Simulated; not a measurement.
# Cd2TeS: what a guessed cell relaxes into, part 2 of 3

Where does this trial cell of Cd2TeS go when cell and atoms are let free?

DFT PBE, scalar-relativistic, plane waves, PAW.

### Step 3. Rough relaxation on the coarse mesh

The input, input.yaml:

```yaml
crystal:
  lattice:
    - [2.44225873, 1.41003874, 5.31356307]
    - [-2.44225873, 1.41003874, 5.31356307]
    - [0.0, -2.82007748, 5.31356307]
  atoms:
    - { symbol: Cd, position: [0.13254192, 0.13254192, 0.13254192] }
    - { symbol: Cd, position: [0.86745808, 0.86745808, 0.86745808] }
    - { symbol: Te, position: [0.5, 0.5, 0.5] }
    - { symbol: S, position: [0.0, 0.0, 0.0] }
basis:
  ecutwfc: 420
kpoints:
  mp_grid: { grid: [6, 6, 6] }
hamiltonian:
  xc: pbe
scf:
  occupations: { method: gaussian, width: 0.1 }
  lower_state_search: "off"
output:
  forces: true
  stress: true
  eigenvalues: true
relax:
  adjacent_minimum: "off"
  f_tol: 0.04
  max_steps: 70
  cell: { stress_tol: 0.4 }
```

Command:

```
dft run input.yaml --threads 1 --pin off --max-ram 2560MiB --backend cpu --events-out ev --progress --plain --runs-dir out
```

Log:

```text
Warning: RAYON_NUM_THREADS=1 ignored (pool sized by the plan → 1); use --threads N
Engine: dft, x86_64-unknown-linux-gnu
Pseudopotentials: kind: paw
Pseudopotential: Cd, paw, valence charge 20, recommended cutoff 420 eV (normal), Cd.paw
Pseudopotential: Te, paw, valence charge 16, recommended cutoff 420 eV (normal), Te.paw
Pseudopotential: S, paw, valence charge 6, recommended cutoff 420 eV (normal), S.paw
Functional definition: PBE
  parameter kappa = 0.804
  parameter beta = 0.06672455060314922
  exchange = pbe_x(kappa = kappa, mu = beta*pi^2/3)
  correlation = pbe_c(beta = beta)
Crystal: 4 atoms, lattice volume = 109.789 Å³
Basis set: ecut = 420 eV, 2123 PW (Γ), exchange–correlation on 90×90×90 points (8 copies of the dense FFT grid, shifted against one another)
Bands: 38, of which v1, the nominal top of the filled ones, is band 31 counted from 1 (30 counted from 0)
Symmetry: 12 space group operations
Space group: R-3m (ITA 166), of the structure as read, at distance tolerance 4.8e-5 Å
k-points: 32 of 216
Non-local potential: Cd, projectors of the file, l = 0: 3, l = 1: 2, l = 2: 2, l = 3: 1
Non-local potential: Te, projectors of the file, l = 0: 2, l = 1: 2, l = 2: 2, l = 3: 2
Non-local potential: S, projectors of the file, l = 0: 2, l = 1: 2, l = 2: 2
PAW form: soft (Blöchl's): semilocal exchange-correlation on the pseudo side does not see the compensation charge
PAW one-centre angular grid: Cd, 590 points (default); XC on 64 Gauss nodes
PAW one-centre angular grid: Te, 590 points (default); XC on 64 Gauss nodes
PAW one-centre angular grid: S, 110 points (default); XC on 64 Gauss nodes
Initial density: superposition of atomic densities (neutral atoms: chi_scale 0, normalization atom), corrected by the library's trained network
Initial wavefunctions: pseudopotential atomic-orbital guess
Functional: x = pbe(κ = 0.804, μ = 0.2195149727645171), c = pbe(β = 0.06672455060314922)
SCF iter   1: F=—  HF=-24388.596319 eV  |F-HF|=—  |Δ(HF+E_count)|=         —  Δρ=4.49e-3  dr2=4.46e-2  ethr=1.77e-3  ⟨swp⟩=7.2  Hψ=5389  notcnv=0  defer=6
preconditioner: auto → LDOS  [metal: Δε(μ)=0.009 eV  Ē_g=12.173 eV  σ=0.100 eV  W_gap=0.05  n_scr=28 (ndim 8)  ℏωp=21.3 eV  f_vac=0.189  D(μ)=2.31/eV (n_scr^D=14)  β→1.0]
SCF iter   2: F=—  HF=-24388.589974 eV  |F-HF|=—  |Δ(HF+E_count)|=   6.34e-3  Δρ=2.29e-3  dr2=1.53e-2  ethr=7.20e-5  ⟨swp⟩=2.3  Hψ=1781  notcnv=0  defer=25
SCF iter   3: F=—  HF=-24388.587607 eV  |F-HF|=—  |Δ(HF+E_count)|=   2.37e-3  Δρ=1.81e-3  dr2=3.73e-3  ethr=2.46e-5  ⟨swp⟩=2.0  Hψ=1649  notcnv=0  defer=25
SCF iter   4: F=—  HF=-24388.586498 eV  |F-HF|=—  |Δ(HF+E_count)|=   1.11e-3  Δρ=6.96e-4  dr2=4.41e-4  ethr=6.01e-6  ⟨swp⟩=2.0  Hψ=2076  notcnv=0  defer=25
SCF iter   5: F=—  HF=-24388.586366 eV  |F-HF|=—  |Δ(HF+E_count)|=   1.32e-4  Δρ=1.10e-4  dr2=1.90e-5  ethr=7.12e-7  ⟨swp⟩=2.2  Hψ=1994  notcnv=0  defer=25
SCF iter   6: F=—  HF=-24388.586351 eV  |F-HF|=—  |Δ(HF+E_count)|=   1.54e-5  Δρ=4.67e-5  dr2=3.03e-6  ethr=3.07e-8  ⟨swp⟩=2.0  Hψ=1704  notcnv=0  defer=25
SCF iter   7: F=-24388.586350 eV  HF=-24388.586350 eV  |F-HF|=7.91e-8  |Δ(HF+E_count)|=   6.33e-7  Δρ=9.16e-6  dr2=9.73e-8  ethr=1.61e-10  ⟨swp⟩=9.3  Hψ=6111  notcnv=0
SCF 1 converged in 7 iterations: F = -24388.586350 eV  dr2 = 9.73e-8
relax step   1: F+E_penalty+E_count = -24388.58635028 eV  Δ(F+E_penalty+E_count) = +0.000e0 eV  max|allowed force component| = 3.611e0 eV/Å  Δτ_max = 0.0000 Å  P = +17.673 GPa  Ω = 109.789 Å³  (7 SCF iters, dr2 threshold 1.00e-7 eV, accepted)
Crystal: 4 atoms, lattice volume = 121.652 Å³
Basis set: ecut = 420 eV, 2413 PW (Γ), exchange–correlation on 90×90×90 points (8 copies of the dense FFT grid, shifted against one another)
Initial density: handed on by an earlier stage of this run
Initial wavefunctions: those handed on with the density
iter 1 solved again at ethr=2.57e-4 eV; its pass at ethr=3.10e-3 eV (dr2=1.59e-1 eV) is discarded
SCF iter   1: F=—  HF=-24389.873643 eV  |F-HF|=—  |Δ(HF+E_count)|=         —  Δρ=8.03e-3  dr2=1.60e-1  ethr=2.57e-4  ⟨swp⟩=1.7  Hψ=6628  notcnv=0
preconditioner: auto → LDOS  [metal: Δε(μ)=0.081 eV  Ē_g=11.690 eV  σ=0.100 eV  W_gap=0.44  n_scr=28 (ndim 8)  ℏωp=20.2 eV  f_vac=0.217  D(μ)=2.97/eV (n_scr^D=20)  β→1.0]
SCF iter   2: F=—  HF=-24389.848632 eV  |F-HF|=—  |Δ(HF+E_count)|=   2.50e-2  Δρ=4.14e-3  dr2=2.57e-2  ethr=2.57e-4  ⟨swp⟩=2.1  Hψ=2020  notcnv=0
SCF iter   3: F=—  HF=-24389.843425 eV  |F-HF|=—  |Δ(HF+E_count)|=   5.21e-3  Δρ=2.11e-3  dr2=9.23e-3  ethr=4.14e-5  ⟨swp⟩=2.2  Hψ=2346  notcnv=0  defer=11
SCF iter   4: F=—  HF=-24389.841953 eV  |F-HF|=—  |Δ(HF+E_count)|=   1.47e-3  Δρ=9.27e-4  dr2=3.21e-3  ethr=1.49e-5  ⟨swp⟩=2.2  Hψ=1664  notcnv=0  defer=11
SCF iter   5: F=—  HF=-24389.841421 eV  |F-HF|=—  |Δ(HF+E_count)|=   5.32e-4  Δρ=4.77e-4  dr2=4.40e-4  ethr=5.18e-6  ⟨swp⟩=2.2  Hψ=1384  notcnv=0  defer=11
SCF iter   6: F=—  HF=-24389.841314 eV  |F-HF|=—  |Δ(HF+E_count)|=   1.07e-4  Δρ=1.18e-4  dr2=3.51e-5  ethr=7.10e-7  ⟨swp⟩=2.0  Hψ=1663  notcnv=0  defer=11
SCF iter   7: F=—  HF=-24389.841295 eV  |F-HF|=—  |Δ(HF+E_count)|=   1.85e-5  Δρ=2.82e-5  dr2=1.19e-6  ethr=5.66e-8  ⟨swp⟩=2.0  Hψ=1386  notcnv=0  defer=11
SCF iter   8: F=-24389.841296 eV  HF=-24389.841296 eV  |F-HF|=2.60e-8  |Δ(HF+E_count)|=   6.59e-7  Δρ=4.51e-6  dr2=1.84e-8  ethr=6.45e-10  ⟨swp⟩=9.7  Hψ=5337  notcnv=0
SCF 2 converged in 8 iterations: F = -24389.841296 eV  dr2 = 1.84e-8
relax step   2: F+E_penalty+E_count = -24389.84129600 eV  Δ(F+E_penalty+E_count) = -1.255e0 eV  max|allowed force component| = 8.183e-1 eV/Å  Δτ_max = 0.0592 Å  P = +6.961 GPa  Ω = 121.652 Å³  energy of the carried Pulay correction = -2.867e-3 eV  (8 SCF iters, dr2 threshold 4.00e-7 eV, accepted)
Crystal: 4 atoms, lattice volume = 133.174 Å³
Basis set: ecut = 420 eV, 2587 PW (Γ), exchange–correlation on 90×90×90 points (8 copies of the dense FFT grid, shifted against one another)
iter 1 solved again at ethr=6.54e-5 eV; its pass at ethr=3.10e-3 eV (dr2=4.06e-2 eV) is discarded
SCF iter   1: F=—  HF=-24390.192283 eV  |F-HF|=—  |Δ(HF+E_count)|=         —  Δρ=3.94e-3  dr2=4.12e-2  ethr=6.54e-5  ⟨swp⟩=1.8  Hψ=6747  notcnv=0
preconditioner: auto → LDOS  [metal: Δε(μ)=0.056 eV  Ē_g=11.313 eV  σ=0.100 eV  W_gap=0.30  n_scr=28 (ndim 8)  ℏωp=19.3 eV  f_vac=0.235  D(μ)=3.32/eV (n_scr^D=20)  β→1.0]
SCF iter   2: F=—  HF=-24390.187459 eV  |F-HF|=—  |Δ(HF+E_count)|=   4.82e-3  Δρ=1.85e-3  dr2=6.17e-3  ethr=6.54e-5  ⟨swp⟩=2.0  Hψ=1791  notcnv=0
SCF iter   3: F=—  HF=-24390.187086 eV  |F-HF|=—  |Δ(HF+E_count)|=   3.73e-4  Δρ=1.66e-3  dr2=4.18e-3  ethr=9.95e-6  ⟨swp⟩=2.0  Hψ=2105  notcnv=0
SCF iter   4: F=—  HF=-24390.186035 eV  |F-HF|=—  |Δ(HF+E_count)|=   1.05e-3  Δρ=5.02e-4  dr2=7.97e-4  ethr=6.73e-6  ⟨swp⟩=2.9  Hψ=2529  notcnv=0
SCF iter   5: F=—  HF=-24390.185873 eV  |F-HF|=—  |Δ(HF+E_count)|=   1.62e-4  Δρ=1.20e-4  dr2=3.30e-5  ethr=1.29e-6  ⟨swp⟩=1.5  Hψ=1411  notcnv=0
SCF iter   6: F=—  HF=-24390.185890 eV  |F-HF|=—  |Δ(HF+E_count)|=   1.66e-5  Δρ=2.05e-5  dr2=9.88e-7  ethr=5.33e-8  ⟨swp⟩=2.0  Hψ=1455  notcnv=0
SCF iter   7: F=-24390.185890 eV  HF=-24390.185890 eV  |F-HF|=5.72e-8  |Δ(HF+E_count)|=   9.49e-8  Δρ=7.74e-6  dr2=7.84e-8  ethr=6.45e-10  ⟨swp⟩=8.9  Hψ=5406  notcnv=0
SCF 3 converged in 7 iterations: F = -24390.185890 eV  dr2 = 7.84e-8
relax step   3: F+E_penalty+E_count = -24390.18588961 eV  Δ(F+E_penalty+E_count) = -3.446e-1 eV  max|allowed force component| = 2.769e-1 eV/Å  Δτ_max = 0.0477 Å  P = +2.524 GPa  Ω = 133.174 Å³  energy of the carried Pulay correction = -5.385e-3 eV  (7 SCF iters, dr2 threshold 4.00e-7 eV, accepted)
[... from here on, the SCF cycles and remarks between the steps are left out ...]
relax step   4: F+E_penalty+E_count = -24390.31869659 eV  Δ(F+E_penalty+E_count) = -1.328e-1 eV  max|allowed force component| = 9.188e-3 eV/Å  Δτ_max = 0.0673 Å  P = +0.663 GPa  Ω = 140.015 Å³  energy of the carried Pulay correction = -6.772e-3 eV  (7 SCF iters, dr2 threshold 4.00e-7 eV, accepted)
relax step   5: F+E_penalty+E_count = -24390.41235469 eV  Δ(F+E_penalty+E_count) = -9.366e-2 eV  max|allowed force component| = 1.101e-1 eV/Å  Δτ_max = 0.1013 Å  P = +0.063 GPa  Ω = 142.343 Å³  energy of the carried Pulay correction = -7.227e-3 eV  (7 SCF iters, dr2 threshold 4.00e-7 eV, accepted)
relax step   6: F+E_penalty+E_count = -24390.46688726 eV  Δ(F+E_penalty+E_count) = -5.453e-2 eV  max|allowed force component| = 1.902e-1 eV/Å  Δτ_max = 0.0913 Å  P = -0.655 GPa  Ω = 142.056 Å³  energy of the carried Pulay correction = -7.171e-3 eV  (6 SCF iters, dr2 threshold 4.00e-7 eV, accepted)
relax step   7: F+E_penalty+E_count = -24390.48652325 eV  Δ(F+E_penalty+E_count) = -1.964e-2 eV  max|allowed force component| = 6.809e-2 eV/Å  Δτ_max = 0.0221 Å  P = -0.529 GPa  Ω = 139.061 Å³  energy of the carried Pulay correction = -6.583e-3 eV  (5 SCF iters, dr2 threshold 4.00e-7 eV, accepted)
relax step   8: F+E_penalty+E_count = -24390.49049008 eV  Δ(F+E_penalty+E_count) = -3.967e-3 eV  max|allowed force component| = 5.976e-2 eV/Å  Δτ_max = 0.0096 Å  P = +0.059 GPa  Ω = 136.743 Å³  energy of the carried Pulay correction = -6.118e-3 eV  (5 SCF iters, dr2 threshold 4.00e-7 eV, accepted)
relax step   9: F+E_penalty+E_count = -24390.49094285 eV  Δ(F+E_penalty+E_count) = -4.528e-4 eV  max|allowed force component| = 3.199e-3 eV/Å  Δτ_max = 0.0083 Å  P = +0.014 GPa  Ω = 136.843 Å³  energy of the carried Pulay correction = -6.138e-3 eV  (5 SCF iters, dr2 threshold 2.23e-7 eV, accepted)
relax step  10: F+E_penalty+E_count = -24390.66727539 eV  Δ(F+E_penalty+E_count) = -1.763e-1 eV  max|allowed force component| = 1.518e-2 eV/Å  Δτ_max = 0.0000 Å  P = +1.900 GPa  Ω = 136.843 Å³  stress off target by 4.97e0 GPa  SCF on the basis re-selected at this cell (its energy is not comparable with the rows above)  (6 SCF iters)
relax step  11: F+E_penalty+E_count = -24390.81934435 eV  Δ(F+E_penalty+E_count) = -1.521e-1 eV  max|allowed force component| = 5.199e-2 eV/Å  Δτ_max = 0.0746 Å  P = +1.585 GPa  Ω = 137.364 Å³  energy of the carried Pulay correction = -1.630e-4 eV  (6 SCF iters, dr2 threshold 4.00e-7 eV, accepted)
relax step  12: F+E_penalty+E_count = -24390.94534912 eV  Δ(F+E_penalty+E_count) = -1.260e-1 eV  max|allowed force component| = 7.508e-3 eV/Å  Δτ_max = 0.0537 Å  P = +0.687 GPa  Ω = 139.346 Å³  energy of the carried Pulay correction = -5.920e-4 eV  (6 SCF iters, dr2 threshold 4.00e-7 eV, accepted)
relax step  13: F+E_penalty+E_count = -24391.04049424 eV  Δ(F+E_penalty+E_count) = -9.515e-2 eV  max|allowed force component| = 1.052e-1 eV/Å  Δτ_max = 0.0618 Å  P = +0.346 GPa  Ω = 138.679 Å³  energy of the carried Pulay correction = -5.374e-4 eV  (6 SCF iters, dr2 threshold 4.00e-7 eV, accepted)
relax step  14: F+E_penalty+E_count = -24391.08949062 eV  Δ(F+E_penalty+E_count) = -4.900e-2 eV  max|allowed force component| = 5.209e-2 eV/Å  Δτ_max = 0.0403 Å  P = -0.186 GPa  Ω = 136.959 Å³  energy of the carried Pulay correction = -2.886e-4 eV  (6 SCF iters, dr2 threshold 4.00e-7 eV, accepted)
relax step  15: F+E_penalty+E_count = -24391.09297346 eV  Δ(F+E_penalty+E_count) = -3.483e-3 eV  max|allowed force component| = 1.947e-3 eV/Å  Δτ_max = 0.0151 Å  P = -0.071 GPa  Ω = 135.507 Å³  energy of the carried Pulay correction = -3.354e-5 eV  (5 SCF iters, dr2 threshold 1.70e-7 eV, accepted)
Basis set: ecut = 420 eV, 2667 PW (Γ), exchange–correlation on 120×120×120 points (8 copies of the dense FFT grid, shifted against one another)
iter 1 solved again at ethr=5.25e-7 eV; its pass at ethr=3.10e-3 eV (dr2=3.25e-4 eV) is discarded
SCF iter   1: F=—  HF=-24391.099548 eV  |F-HF|=—  |Δ(HF+E_count)|=         —  Δρ=3.73e-4  dr2=2.69e-5  ethr=5.25e-7  ⟨swp⟩=3.0  Hψ=8143  notcnv=0
preconditioner: auto → LDOS  [metal: Δε(μ)=0.036 eV  Ē_g=11.026 eV  σ=0.100 eV  W_gap=0.20  n_scr=28 (ndim 8)  ℏωp=19.1 eV  f_vac=0.217  D(μ)=1.94/eV (n_scr^D=2)  β→1.0]
SCF iter   2: F=—  HF=-24391.101847 eV  |F-HF|=—  |Δ(HF+E_count)|=   2.30e-3  Δρ=1.86e-4  dr2=3.05e-5  ethr=4.33e-8  ⟨swp⟩=2.0  Hψ=2213  notcnv=0
SCF iter   3: F=—  HF=-24391.101826 eV  |F-HF|=—  |Δ(HF+E_count)|=   2.15e-5  Δρ=5.11e-5  dr2=1.96e-6  ethr=4.33e-8  ⟨swp⟩=2.0  Hψ=2138  notcnv=0
SCF iter   4: F=—  HF=-24391.101962 eV  |F-HF|=—  |Δ(HF+E_count)|=   1.36e-4  Δρ=7.88e-6  dr2=4.99e-8  ethr=3.16e-9  ⟨swp⟩=2.0  Hψ=2067  notcnv=0
SCF iter   5: F=-24391.101962 eV  HF=-24391.101962 eV  |F-HF|=4.89e-9  |Δ(HF+E_count)|=   2.66e-7  Δρ=1.45e-6  dr2=2.01e-9  ethr=4.13e-12  ⟨swp⟩=4.3  Hψ=5175  notcnv=0
SCF 16 converged in 5 iterations: F = -24391.101962 eV  dr2 = 2.01e-9
relax step  16: F+E_penalty+E_count = -24391.10196196 eV  Δ(F+E_penalty+E_count) = -8.989e-3 eV  max|allowed force component| = 1.250e-3 eV/Å  Δτ_max = 0.0000 Å  P = +0.076 GPa  Ω = 135.507 Å³  stress off target by 3.33e-1 GPa  SCF on the basis re-selected at this cell (its energy is not comparable with the rows above)  (5 SCF iters)
basis re-selected at this cell: Δ(F+E_penalty+E_count) = -8.989e-3 eV, ΔP = +0.147 GPa vs the last step (what re-selecting the basis moved, of the pressure what is left beyond the Pulay correction that the steps carried, after the strain that the cell walked since its last selection, with what the two solves' SCF thresholds leave and, on support functions, any second-order correction that the steps lacked; it is no measure of the basis error at this ecutwfc). The dense FFT grid was sized anew with the basis: this SCF ran on 60×60×60 points, the steps before it on 50×50×50, so part of this shift can come from that change (see relax.cell in the input reference). This SCF's stress stands 3.33e-1 GPa from its target on what of the cell is left free (relax.cell.stress_tol is 4.00e-1 GPa) and its largest allowed force component is 1.25e-3 eV/Å (relax.f_tol is 4.00e-2 eV/Å): within both
SCF converged after 5 iterations
Free energy (F): -24391.101962 eV
Harris-Foulkes:  -24391.101962 eV  (|F-HF|=4.89e-9)
Internal energy: -24391.092270 eV  (E = F + TS)
E sigma→0 (E₀):  -24391.097116 eV
Entropy (-TS):   -0.009692 eV (-2.423 meV/atom)
Fermi energy:    5.895145 eV
--- Per-component energies (eV) ---
  E_band       = -1424.075475
  E_kinetic    = 1294.717935
  E_local      = -10934.118842  (includes V_loc(G=0)·N_el)
  E_nonlocal   = -214.984997
  E_hartree    = 5264.202445
  E_xc         = -572.737038
  E_vxc        = -631.825338  (∫ρ·V_xc dr)
  E_paw        = -13429.713729  (= ΣΔE_a)
  E_vpaw       = -1466.266657  (= ΣTr[D̂ρ^β])
  E_aug_tail   = -0.000170  (compensation charges beyond the density's cutoff)
  E_ewald      = -5798.457874
  E_smearing   = -0.009692  (= −TS)
  E_closure    = -0.000000  (closes the sum)
  Σ components = -24391.101962   (vs F -24391.101962, Δ=0.00e0)
--- Forces (eV/Å), atoms counted from 1 ---
  atom   1  Cd     0.00000000     0.00000000    -0.00125012
  atom   2  Cd    -0.00000000    -0.00000000     0.00125012
  atom   3  Te     0.00000000    -0.00000000     0.00000000
  atom   4  S      0.00000000    -0.00000000     0.00000000
  max |Σ_I F_I| component: 2.17e-19 eV/Å
--- Stress (GPa, compression-positive) ---
       -0.052663       0.000000      -0.000000
        0.000000      -0.052663       0.000000
       -0.000000       0.000000       0.333224
  P = ⅓ Tr σ = 0.0760 GPa (0.760 kbar)
--- Band table (eV; the first three rows and the last of 32) ---
  k-point 0: bands = ["-96.7564", "-96.7564", "-57.8284", "-57.8284", "-57.8283", "-57.8283", "-57.8074", "-57.8070", "-31.0967", "-31.0967", "-31.0716", "-31.0716", "-31.0603", "-6.0316", "-5.6386", "-3.1189", "-2.8202", "-2.8202", "-2.6991", "-2.6991", "-2.6626", "-2.6626", "-2.6123", "-2.6123", "-2.1600", "0.7770", "4.5562", "4.5625", "4.5625", "5.3594", "5.9256", "5.9256", "9.2778", "9.6455", "9.6455", "10.2477", "12.4253", "12.5787"]
  k-point 1: bands = ["-96.7564", "-96.7564", "-57.8284", "-57.8284", "-57.8284", "-57.8283", "-57.8074", "-57.8070", "-31.0967", "-31.0965", "-31.0717", "-31.0716", "-31.0602", "-5.9531", "-5.6159", "-3.1094", "-2.8152", "-2.7668", "-2.6949", "-2.6923", "-2.6735", "-2.6496", "-2.6171", "-2.6071", "-2.1410", "1.0174", "3.0625", "4.3306", "4.4313", "5.4183", "5.8063", "6.7944", "8.3507", "9.9952", "10.1984", "10.7358", "11.5401", "12.4442"]
  k-point 2: bands = ["-96.7564", "-96.7564", "-57.8285", "-57.8284", "-57.8284", "-57.8283", "-57.8073", "-57.8071", "-31.0967", "-31.0960", "-31.0718", "-31.0717", "-31.0599", "-5.7989", "-5.5620", "-3.0914", "-2.8138", "-2.7294", "-2.7028", "-2.6794", "-2.6626", "-2.6257", "-2.5915", "-2.4886", "-2.1079", "1.4596", "1.7189", "3.9288", "3.9405", "4.9374", "5.6192", "6.8328", "8.4151", "9.6223", "10.8572", "10.8704", "11.8049", "12.2704"]
  k-point 31: bands = ["-96.7564", "-96.7564", "-57.8284", "-57.8284", "-57.8283", "-57.8283", "-57.8074", "-57.8071", "-31.0967", "-31.0967", "-31.0716", "-31.0716", "-31.0603", "-5.8798", "-5.8013", "-3.0882", "-2.8108", "-2.8108", "-2.7278", "-2.7278", "-2.6617", "-2.6617", "-2.5935", "-2.5935", "-2.3303", "2.1009", "2.3336", "4.6428", "4.6428", "5.7370", "5.7370", "6.5588", "8.9820", "10.1875", "10.1875", "11.1950", "11.2995", "12.3448"]
--- Relaxed structure (14 steps of the walk, 14 accepted, 2 SCFs on fresh bases) ---
  F+E_penalty+E_count = -24391.10196196 eV   max|allowed force component| = 1.250e-3 eV/Å   (the final SCF, on the basis selected at the relaxed cell)
  cell:  # Å, volume = 135.5072 Å³
    - [2.2401606293141465, 1.293357342362524, 7.794954325797347]
    - [-2.2401606293141465, 1.293357342362524, 7.794954325797347]
    - [8.082901196505074e-34, -2.5867146847250484, 7.794954325797347]
  atoms:
    - { symbol: Cd, position: [0.1002612291268226, 0.1002612291268226, 0.1002612291268226] }
    - { symbol: Cd, position: [0.8997387708731773, 0.8997387708731773, 0.8997387708731771] }
    - { symbol: Te, position: [0.49999999999999994, 0.49999999999999994, 0.49999999999999994] }
    - { symbol: S, position: [5.441180908566271e-19, 5.441180908566271e-19, 5.441180908566269e-19] }
```

Run time: 55 s. Hardware: 1 thread of AMD EPYC 9R45 (Zen 5), shared host; peak memory 0.65 GiB.

Step by step:

| step | E - E(step 1) (eV/cell) | largest force component (eV/Å) | pressure (GPa) | volume (Å³) |
| --- | --- | --- | --- | --- |
| 1 | 0.0000 | 3.6106 | 17.67 | 109.79 |
| 2 | -1.2549 | 0.8183 | 6.96 | 121.65 |
| 3 | -1.5995 | 0.2769 | 2.52 | 133.17 |
| 4 | -1.7323 | 0.0092 | 0.66 | 140.02 |
| 5 | -1.8260 | 0.1101 | 0.06 | 142.34 |
| 6 | -1.8805 | 0.1902 | -0.65 | 142.06 |
| 7 | -1.9002 | 0.0681 | -0.53 | 139.06 |
| 8 | -1.9041 | 0.0598 | 0.06 | 136.74 |
| 9 | -1.9046 | 0.0032 | 0.01 | 136.84 |
| 10 | -2.0809 | 0.0152 | 1.90 | 136.84 |
| 11 | -2.2330 | 0.0520 | 1.58 | 137.36 |
| 12 | -2.3590 | 0.0075 | 0.69 | 139.35 |
| 13 | -2.4541 | 0.1052 | 0.35 | 138.68 |
| 14 | -2.5031 | 0.0521 | -0.19 | 136.96 |
| 15 | -2.5066 | 0.0019 | -0.07 | 135.51 |
| 16 | -2.5156 | 0.0013 | 0.08 | 135.51 |

Step 1 is the start. Steps 10, 16 each repeat the geometry before them on a plane-wave basis chosen anew, so the energy can jump there without any move.

Lengths and angles in the start's conventional setting:

|  | before | after | change |
| --- | --- | --- | --- |
| a (Å) | 4.885 | 4.480 | -8.3 % |
| b (Å) | 4.885 | 4.480 | -8.3 % |
| c (Å) | 15.941 | 23.385 | +46.7 % |
| volume (Å³/atom) | 27.45 | 33.88 | +23.4 % |
| shortest distance (Å) | 2.113 | 2.345 | +11.0 % |
| space group (0.01 Å) | R-3m | R-3m | same |

The run keeps the 12 symmetry operations of the start, so it could not have lowered the symmetry.

(Part 2 of 3 ends here.)
